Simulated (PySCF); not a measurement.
# C2H5Cl3Si: core binding energies at several levels of theory, part 3 of 3

PySCF 2.14.0. Atoms count from 0. The steps go on from the part before.

**9. Core holes by ΔSCF: SCAN, X2C**

Job settings and geometry (Å):

```
{"job": {"kind": "xps", "basis": "def2-TZVP"}, "charge": 0, "multiplicity": 1}
Si     1.856616    -0.860409    -0.097020
C      0.074781    -0.181259    -0.110117
C     -1.029602    -1.178203     0.154932
Cl    -0.894132    -2.561008    -0.968720
Cl    -2.627423    -0.412311    -0.077916
Cl    -0.938968    -1.784810     1.828297
H      2.753790     0.317136     0.104996
H      2.178398    -1.492199    -1.407950
H      2.061768    -1.838613     1.006737
H     -0.105941     0.262599    -1.102632
H     -0.018757     0.629928     0.629027
```

Method: delta-SCF UKS SCAN, def2-TZVP on the ionised atom, pcseg-1 elsewhere, spin-free X2C.

The program printed:

```text
ground state, core basis on atom 0 (Si), 144 functions
  cycle   1  E = -1753.64551617  |g| = 5.16e-01
  cycle   2  E = -1753.49887302  |g| = 9.52e-01
  cycle   3  E = -1753.70742191  |g| = 1.49e-01
  cycle   4  E = -1753.71290980  |g| = 4.07e-02
  cycle   5  E = -1753.71334882  |g| = 1.14e-02
  cycle   6  E = -1753.71338467  |g| = 2.21e-03
  cycle   7  E = -1753.71338801  |g| = 4.82e-04
  E(ground) = -1753.71676898 Eh
hole in Si 1s of atom 0
  cycle   1  E = -1684.75600544  |g| = 2.95e+00
  cycle   2  E = -1684.62364260  |g| = 1.79e+00
  cycle   3  E = -1685.35685269  |g| = 6.72e-01
  cycle   4  E = -1685.67446253  |g| = 1.71e-01
  cycle   5  E = -1685.68711828  |g| = 9.52e-02
  cycle   6  E = -1685.69242264  |g| = 2.90e-02
  cycle   7  E = -1685.69275611  |g| = 1.35e-02
  cycle   8  E = -1685.69285457  |g| = 2.45e-03
  cycle   9  E = -1685.69285820  |g| = 5.43e-04
  cycle  10  E = -1685.69285939  |g| = 3.03e-04
  E(ion) = -1685.70348032 Eh   <S^2> = 0.7521   hole on atom = 1.000   binding energy = 1850.736 eV
hole in Si 2p of atom 0
  cycle   1  E = -1749.42959289  |g| = 1.18e+00
  cycle   2  E = -1749.27190813  |g| = 1.01e+00
  cycle   3  E = -1749.69809124  |g| = 2.62e-01
  cycle   4  E = -1749.74335721  |g| = 7.79e-02
  cycle   5  E = -1749.74566760  |g| = 4.88e-02
  cycle   6  E = -1749.74691924  |g| = 1.65e-02
  cycle   7  E = -1749.74705925  |g| = 3.53e-03
  cycle   8  E = -1749.74706770  |g| = 1.03e-03
  cycle   9  E = -1749.74706634  |g| = 2.61e-04
  E(ion) = -1749.76192098 Eh   <S^2> = 0.7520   hole on atom = 1.003   binding energy = 107.617 eV
  2p3/2 = 107.406 eV   2p1/2 = 108.016 eV
ground state, core basis on atom 1 (C), 142 functions
  cycle   1  E = -1753.68963082  |g| = 2.51e-02
  cycle   2  E = -1753.68956900  |g| = 2.90e-02
  cycle   3  E = -1753.68978493  |g| = 7.93e-03
  cycle   4  E = -1753.68979865  |g| = 2.73e-03
  cycle   5  E = -1753.68980295  |g| = 7.44e-04
  cycle   6  E = -1753.68980231  |g| = 1.29e-04
  E(ground) = -1753.73459009 Eh
hole in C 1s of atom 1
  cycle   1  E = -1742.41031093  |g| = 1.48e+00
  cycle   2  E = -1741.40431513  |g| = 1.89e+00
  cycle   3  E = -1742.83353755  |g| = 5.23e-01
  cycle   4  E = -1742.89473590  |g| = 4.07e-01
  cycle   5  E = -1742.97229851  |g| = 5.74e-02
  cycle   6  E = -1742.97377447  |g| = 1.56e-02
  cycle   7  E = -1742.97391283  |g| = 3.52e-03
  cycle   8  E = -1742.97392926  |g| = 1.64e-03
  cycle   9  E = -1742.97393218  |g| = 9.33e-04
  cycle  10  E = -1742.97393124  |g| = 4.38e-04
  E(ion) = -1743.01566883 Eh   <S^2> = 0.7682   hole on atom = 1.000   binding energy = 291.677 eV
ground state, core basis on atom 2 (C), 142 functions
  cycle   1  E = -1753.69646018  |g| = 3.63e-02
  cycle   2  E = -1753.69546560  |g| = 7.21e-02
  cycle   3  E = -1753.69680517  |g| = 8.50e-03
  cycle   4  E = -1753.69681714  |g| = 2.02e-03
  cycle   5  E = -1753.69681966  |g| = 7.96e-04
  cycle   6  E = -1753.69681916  |g| = 1.31e-04
  E(ground) = -1753.74052494 Eh
hole in C 1s of atom 2
  cycle   1  E = -1742.25431621  |g| = 1.49e+00
  cycle   2  E = -1735.64854501  |g| = 3.18e+00
  cycle   3  E = -1742.55561173  |g| = 6.19e-01
  cycle   4  E = -1742.79690395  |g| = 2.71e-01
  cycle   5  E = -1742.82441989  |g| = 1.58e-01
  cycle   6  E = -1742.83582095  |g| = 3.84e-02
  cycle   7  E = -1742.83678407  |g| = 8.55e-03
  cycle   8  E = -1742.83686022  |g| = 4.69e-03
  cycle   9  E = -1742.83689356  |g| = 2.33e-03
  cycle  10  E = -1742.83690399  |g| = 1.18e-03
  cycle  11  E = -1742.83690765  |g| = 6.22e-04
  cycle  12  E = -1742.83690812  |g| = 2.06e-04
  E(ion) = -1742.87176204 Eh   <S^2> = 0.7957   hole on atom = 1.000   binding energy = 295.754 eV
ground state, core basis on atom 3 (Cl), 144 functions
  cycle   1  E = -1753.69820359  |g| = 4.29e-02
  cycle   2  E = -1753.69808570  |g| = 3.90e-02
  cycle   3  E = -1753.69835000  |g| = 1.88e-02
  cycle   4  E = -1753.69843645  |g| = 4.56e-03
  cycle   5  E = -1753.69843949  |g| = 7.95e-04
  cycle   6  E = -1753.69844103  |g| = 1.98e-04
  E(ground) = -1753.72934047 Eh
hole in Cl 1s of atom 3
  cycle   1  E = -1648.46289782  |g| = 3.72e+00
  cycle   2  E = -1647.71847540  |g| = 2.09e+00
  cycle   3  E = -1648.41201378  |g| = 1.37e+00
  cycle   4  E = -1649.51144761  |g| = 3.25e-01
  cycle   5  E = -1649.52832948  |g| = 2.78e-01
  cycle   6  E = -1649.56771749  |g| = 3.48e-02
  cycle   7  E = -1649.56840511  |g| = 1.29e-02
  cycle   8  E = -1649.56848743  |g| = 4.19e-03
  cycle   9  E = -1649.56849849  |g| = 1.31e-03
  cycle  10  E = -1649.56849949  |g| = 4.47e-04
  E(ion) = -1649.60883319 Eh   <S^2> = 0.7526   hole on atom = 1.000   binding energy = 2833.263 eV
hole in Cl 2p of atom 3
  cycle   1  E = -1745.59696939  |g| = 1.62e+00
  cycle   2  E = -1744.50265273  |g| = 1.64e+00
  cycle   3  E = -1745.64496804  |g| = 8.19e-01
  cycle   4  E = -1746.01408961  |g| = 2.84e-01
  cycle   5  E = -1746.05066751  |g| = 1.25e-01
  cycle   6  E = -1746.05833962  |g| = 3.16e-02
  cycle   7  E = -1746.05890858  |g| = 9.19e-03
  cycle   8  E = -1746.05895088  |g| = 2.82e-03
  cycle   9  E = -1746.05895524  |g| = 7.18e-04
  cycle  10  E = -1746.05895393  |g| = 2.62e-04
  E(ion) = -1746.09732090 Eh   <S^2> = 0.7520   hole on atom = 1.001   binding energy = 207.678 eV
  2p3/2 = 207.075 eV   2p1/2 = 208.697 eV
```

It took 32 s on 1 thread of Arm Neoverse V2, shared host; peak memory 0.47 GiB.

The holes in one table. −ε is the ground-state orbital energy:

```csv
hole,stands for,environment,ΔSCF (eV; 2p as the shell's mean),−ε (eV),⟨S²⟩
Si1s on Si0,Si0,"silicon bonded to C, 3 H",1850.74,1794.6,0.752
Si2p on Si0,Si0,"silicon bonded to C, 3 H",107.61,96.6,0.752
C1s on C1,C1,sp3 CH2 bonded to Si,291.68,274.5,0.768
C1s on C2,C2,fully substituted sp3 carbon bonded to 3 Cl,295.75,279.0,0.796
Cl1s on Cl3,"Cl3, Cl4, Cl5",chlorine bonded to C,2833.26,2765.1,0.753
Cl2p on Cl3,"Cl3, Cl4, Cl5",chlorine bonded to C,207.62,194.4,0.752
```

Each hole run stands for the others of its class of like atoms.

With the spin-orbit splitting: Si0 2p3/2 107.41, 2p1/2 108.02 eV; Cl3 2p3/2 207.07, 2p1/2 208.70 eV. The table gives each 2p level as the mean over the whole 2p shell (two parts 2p3/2, one part 2p1/2), which differs a little from the single hole in the log.

**10. Core-electron binding energies: SCAN, non-relativistic**

Same as in step 9 but for these lines:

```diff
@@ -1,2 +1,2 @@
-{"job": {"kind": "xps", "basis": "def2-TZVP"}, "charge": 0, "multiplicity": 1}
+{"job": {"kind": "xps", "x2c": false}, "charge": 0, "multiplicity": 1}
 Si     1.856616    -0.860409    -0.097020
```

Method: delta-SCF UKS SCAN, pcX-2 on the ionised atom, pcseg-1 elsewhere, non-relativistic.

The program printed:

```text
ground state, core basis on atom 0 (Si), 167 functions
  cycle   1  E = -1749.30621699  |g| = 5.78e-01
  cycle   2  E = -1749.16693198  |g| = 9.30e-01
  cycle   3  E = -1749.36188990  |g| = 1.88e-01
  cycle   4  E = -1749.36883718  |g| = 8.98e-02
  cycle   5  E = -1749.37096066  |g| = 1.49e-02
  cycle   6  E = -1749.37101664  |g| = 2.38e-03
  cycle   7  E = -1749.37102148  |g| = 5.61e-04
  cycle   8  E = -1749.37101847  |g| = 1.57e-04
  E(ground) = -1749.37548531 Eh
hole in Si 1s of atom 0
  cycle   1  E = -1680.60151188  |g| = 4.32e+00
  cycle   2  E = -1680.57235639  |g| = 2.16e+00
  cycle   3  E = -1681.25186994  |g| = 7.78e-01
  cycle   4  E = -1681.61089785  |g| = 2.61e-01
  cycle   5  E = -1681.64604404  |g| = 1.09e-01
  cycle   6  E = -1681.65179494  |g| = 4.82e-02
  cycle   7  E = -1681.65261794  |g| = 2.65e-02
  cycle   8  E = -1681.65300147  |g| = 4.04e-03
  cycle   9  E = -1681.65300912  |g| = 1.03e-03
  cycle  10  E = -1681.65300969  |g| = 2.63e-04
  E(ion) = -1681.66358267 Eh   <S^2> = 0.7524   hole on atom = 1.000   binding energy = 1842.535 eV
hole in Si 2p of atom 0
  cycle   1  E = -1745.09142154  |g| = 1.23e+00
  cycle   2  E = -1744.94572286  |g| = 1.09e+00
  cycle   3  E = -1745.37367068  |g| = 2.44e-01
  cycle   4  E = -1745.40940238  |g| = 8.74e-02
  cycle   5  E = -1745.41258963  |g| = 4.92e-02
  cycle   6  E = -1745.41380696  |g| = 1.82e-02
  cycle   7  E = -1745.41396243  |g| = 5.80e-03
  cycle   8  E = -1745.41398357  |g| = 1.19e-03
  cycle   9  E = -1745.41398413  |g| = 2.67e-04
  E(ion) = -1745.42875389 Eh   <S^2> = 0.7523   hole on atom = 1.002   binding energy = 107.396 eV
  2p3/2 = 107.182 eV   2p1/2 = 107.798 eV
ground state, core basis on atom 1 (C), 156 functions
  cycle   1  E = -1749.33571994  |g| = 4.43e-02
  cycle   2  E = -1749.33568552  |g| = 2.69e-02
  cycle   3  E = -1749.33581121  |g| = 1.67e-02
  cycle   4  E = -1749.33586827  |g| = 6.24e-03
  cycle   5  E = -1749.33588265  |g| = 1.28e-03
  cycle   6  E = -1749.33588348  |g| = 1.53e-04
  E(ground) = -1749.38085871 Eh
hole in C 1s of atom 1
  cycle   1  E = -1738.05857903  |g| = 1.51e+00
  cycle   2  E = -1737.00569560  |g| = 2.04e+00
  cycle   3  E = -1738.52823625  |g| = 4.70e-01
  cycle   4  E = -1738.55504388  |g| = 4.17e-01
  cycle   5  E = -1738.63658892  |g| = 6.32e-02
  cycle   6  E = -1738.63817088  |g| = 1.43e-02
  cycle   7  E = -1738.63827986  |g| = 5.29e-03
  cycle   8  E = -1738.63830218  |g| = 1.66e-03
  cycle   9  E = -1738.63830656  |g| = 1.09e-03
  cycle  10  E = -1738.63830741  |g| = 4.39e-04
  E(ion) = -1738.68047614 Eh   <S^2> = 0.7697   hole on atom = 1.000   binding energy = 291.172 eV
ground state, core basis on atom 2 (C), 156 functions
  cycle   1  E = -1749.34170514  |g| = 4.73e-02
  cycle   2  E = -1749.34125181  |g| = 5.04e-02
  cycle   3  E = -1749.34172603  |g| = 2.78e-02
  cycle   4  E = -1749.34191289  |g| = 5.50e-03
  cycle   5  E = -1749.34191939  |g| = 1.12e-03
  cycle   6  E = -1749.34191782  |g| = 1.71e-04
  E(ground) = -1749.38588019 Eh
hole in C 1s of atom 2
  cycle   1  E = -1737.90089646  |g| = 1.52e+00
  cycle   2  E = -1731.23108876  |g| = 3.40e+00
  cycle   3  E = -1738.27828217  |g| = 5.36e-01
  cycle   4  E = -1738.45179795  |g| = 2.85e-01
  cycle   5  E = -1738.49026714  |g| = 1.36e-01
  cycle   6  E = -1738.49845370  |g| = 3.63e-02
  cycle   7  E = -1738.49926200  |g| = 9.79e-03
  cycle   8  E = -1738.49935305  |g| = 4.70e-03
  cycle   9  E = -1738.49938389  |g| = 2.51e-03
  cycle  10  E = -1738.49939609  |g| = 1.20e-03
  cycle  11  E = -1738.49939806  |g| = 6.87e-04
  cycle  12  E = -1738.49939857  |g| = 1.92e-04
  E(ion) = -1738.53473693 Eh   <S^2> = 0.7997   hole on atom = 1.000   binding energy = 295.275 eV
ground state, core basis on atom 3 (Cl), 167 functions
  cycle   1  E = -1749.35787092  |g| = 3.58e-02
  cycle   2  E = -1749.35790558  |g| = 1.90e-02
  cycle   3  E = -1749.35796287  |g| = 1.04e-02
  cycle   4  E = -1749.35798564  |g| = 3.95e-03
  cycle   5  E = -1749.35798763  |g| = 1.52e-03
  cycle   6  E = -1749.35798467  |g| = 2.59e-04
  E(ground) = -1749.38835526 Eh
hole in Cl 1s of atom 3
  cycle   1  E = -1644.51362904  |g| = 5.42e+00
  cycle   2  E = -1643.94989934  |g| = 2.46e+00
  cycle   3  E = -1644.11877387  |g| = 1.67e+00
  cycle   4  E = -1645.69397046  |g| = 3.48e-01
  cycle   5  E = -1645.69285204  |g| = 3.40e-01
  cycle   6  E = -1645.75065402  |g| = 4.60e-02
  cycle   7  E = -1645.75173185  |g| = 1.64e-02
  cycle   8  E = -1645.75188817  |g| = 5.70e-03
  cycle   9  E = -1645.75190424  |g| = 1.71e-03
  cycle  10  E = -1645.75190482  |g| = 7.44e-04
  cycle  11  E = -1645.75190638  |g| = 2.78e-04
  E(ion) = -1645.79010125 Eh   <S^2> = 0.7530   hole on atom = 1.000   binding energy = 2819.052 eV
hole in Cl 2p of atom 3
  cycle   1  E = -1741.26901767  |g| = 1.70e+00
  cycle   2  E = -1740.33033762  |g| = 1.69e+00
  cycle   3  E = -1741.35673466  |g| = 7.98e-01
  cycle   4  E = -1741.69670525  |g| = 2.83e-01
  cycle   5  E = -1741.73118421  |g| = 1.20e-01
  cycle   6  E = -1741.73808045  |g| = 3.02e-02
  cycle   7  E = -1741.73858760  |g| = 9.88e-03
  cycle   8  E = -1741.73863652  |g| = 3.00e-03
  cycle   9  E = -1741.73863994  |g| = 6.80e-04
  cycle  10  E = -1741.73864079  |g| = 2.45e-04
  E(ion) = -1741.77697976 Eh   <S^2> = 0.7523   hole on atom = 1.001   binding energy = 207.116 eV
  2p3/2 = 206.505 eV   2p1/2 = 208.132 eV
```

It took 34 s on 1 thread of Arm Neoverse V2, shared host; peak memory 0.61 GiB.

The holes in one table. −ε is the ground-state orbital energy:

```csv
hole,stands for,environment,ΔSCF (eV; 2p as the shell's mean),−ε (eV),⟨S²⟩
Si1s on Si0,Si0,"silicon bonded to C, 3 H",1842.53,1789.5,0.752
Si2p on Si0,Si0,"silicon bonded to C, 3 H",107.39,96.6,0.752
C1s on C1,C1,sp3 CH2 bonded to Si,291.17,274.5,0.770
C1s on C2,C2,fully substituted sp3 carbon bonded to 3 Cl,295.27,279.0,0.800
Cl1s on Cl3,"Cl3, Cl4, Cl5",chlorine bonded to C,2819.05,2754.3,0.753
Cl2p on Cl3,"Cl3, Cl4, Cl5",chlorine bonded to C,207.05,194.1,0.752
```

Each hole run stands for the others of its class of like atoms.

With the spin-orbit splitting: Si0 2p3/2 107.18, 2p1/2 107.80 eV; Cl3 2p3/2 206.51, 2p1/2 208.13 eV. The table gives each 2p level as the mean over the whole 2p shell (two parts 2p3/2, one part 2p1/2), which differs a little from the single hole in the log.

**11. Results**

The summary covers parts 1 to 3.

```
                                                  quantity                    value
                                               point group                       C1
                      rotational constants (main isotopes)     1.86, 1.07, 1.00 GHz
                          C1s binding energies, SCAN/pcX-2  C2 295.37, C1 291.27 eV
                         Si1s binding energies, SCAN/pcX-2           Si0 1846.88 eV
                         Si2p binding energies, SCAN/pcX-2            Si0 107.34 eV
                         Cl1s binding energies, SCAN/pcX-2           Cl3 2829.09 eV
                         Cl2p binding energies, SCAN/pcX-2            Cl3 207.06 eV
                         C1s binding energies, B3LYP/pcX-2  C2 295.17, C1 291.23 eV
                        Si1s binding energies, B3LYP/pcX-2           Si0 1845.51 eV
                        Si2p binding energies, B3LYP/pcX-2            Si0 107.28 eV
                        Cl1s binding energies, B3LYP/pcX-2           Cl3 2826.69 eV
                        Cl2p binding energies, B3LYP/pcX-2            Cl3 206.62 eV
                          C1s binding energies, PBE0/pcX-2  C2 294.85, C1 290.76 eV
                         Si1s binding energies, PBE0/pcX-2           Si0 1844.66 eV
                         Si2p binding energies, PBE0/pcX-2            Si0 106.95 eV
                         Cl1s binding energies, PBE0/pcX-2           Cl3 2826.10 eV
                         Cl2p binding energies, PBE0/pcX-2            Cl3 206.46 eV
                           C1s binding energies, PBE/pcX-2  C2 294.23, C1 290.34 eV
                          Si1s binding energies, PBE/pcX-2           Si0 1843.50 eV
                          Si2p binding energies, PBE/pcX-2            Si0 106.60 eV
                          Cl1s binding energies, PBE/pcX-2           Cl3 2824.53 eV
                          Cl2p binding energies, PBE/pcX-2            Cl3 205.91 eV
                           Si1s binding energies, HF/pcX-2           Si0 1847.77 eV
                           Si2p binding energies, HF/pcX-2            Si0 106.79 eV
C1s binding energies, HF/pcX-2 (standing for 1 of 2 atoms)             C1 291.08 eV
                           Cl1s binding energies, HF/pcX-2           Cl3 2830.25 eV
                           Cl2p binding energies, HF/pcX-2            Cl3 206.65 eV
                          C1s binding energies, SCAN/pcX-1  C2 295.32, C1 291.27 eV
                         Si1s binding energies, SCAN/pcX-1           Si0 1846.93 eV
                         Si2p binding energies, SCAN/pcX-1            Si0 107.48 eV
                         Cl1s binding energies, SCAN/pcX-1           Cl3 2829.11 eV
                         Cl2p binding energies, SCAN/pcX-1            Cl3 207.16 eV
                      C1s binding energies, SCAN/def2-TZVP  C2 295.75, C1 291.68 eV
                     Si1s binding energies, SCAN/def2-TZVP           Si0 1850.74 eV
                     Si2p binding energies, SCAN/def2-TZVP            Si0 107.61 eV
                     Cl1s binding energies, SCAN/def2-TZVP           Cl3 2833.26 eV
                     Cl2p binding energies, SCAN/def2-TZVP            Cl3 207.62 eV
        C1s binding energies, SCAN/pcX-2, non-relativistic  C2 295.27, C1 291.17 eV
       Si1s binding energies, SCAN/pcX-2, non-relativistic           Si0 1842.53 eV
       Si2p binding energies, SCAN/pcX-2, non-relativistic            Si0 107.39 eV
       Cl1s binding energies, SCAN/pcX-2, non-relativistic           Cl3 2819.05 eV
       Cl2p binding energies, SCAN/pcX-2, non-relativistic            Cl3 207.05 eV
```

The start of the PBE0/def2-SVP relaxation was shaken at random by about 0.01 Å, so part of the energy gained, and of the first lengths quoted, undoes that. Over 4 steps the energy fell by 0.097 eV; of the close pairs, Si0–C1 changed most, 1.952 to 1.907 Å. No frequency check was run at this level, so the end point may be a saddle. At SCAN/pcX-2: The C1s levels kept as sound span 4.09 eV, from C1 (sp3 CH2 bonded to Si) up to C2 (fully substituted sp3 carbon bonded to 3 Cl). At B3LYP/pcX-2: C2 (fully substituted sp3 carbon bonded to 3 Cl) binds its C1s electron 3.94 eV more tightly than C1 (sp3 CH2 bonded to Si). At PBE0/pcX-2: C2 (fully substituted sp3 carbon bonded to 3 Cl) binds its C1s electron 4.09 eV more tightly than C1 (sp3 CH2 bonded to Si). At PBE/pcX-2: C2 (fully substituted sp3 carbon bonded to 3 Cl) binds its C1s electron 3.89 eV more tightly than C1 (sp3 CH2 bonded to Si). At SCAN/pcX-1: C2 (fully substituted sp3 carbon bonded to 3 Cl) binds its C1s electron 4.05 eV more tightly than C1 (sp3 CH2 bonded to Si). At SCAN/def2-TZVP: The C1s levels kept as sound span 4.08 eV, from C1 (sp3 CH2 bonded to Si) up to C2 (fully substituted sp3 carbon bonded to 3 Cl). At SCAN/pcX-2, non-relativistic: The C1s levels kept as sound span 4.10 eV, from C1 (sp3 CH2 bonded to Si) up to C2 (fully substituted sp3 carbon bonded to 3 Cl).
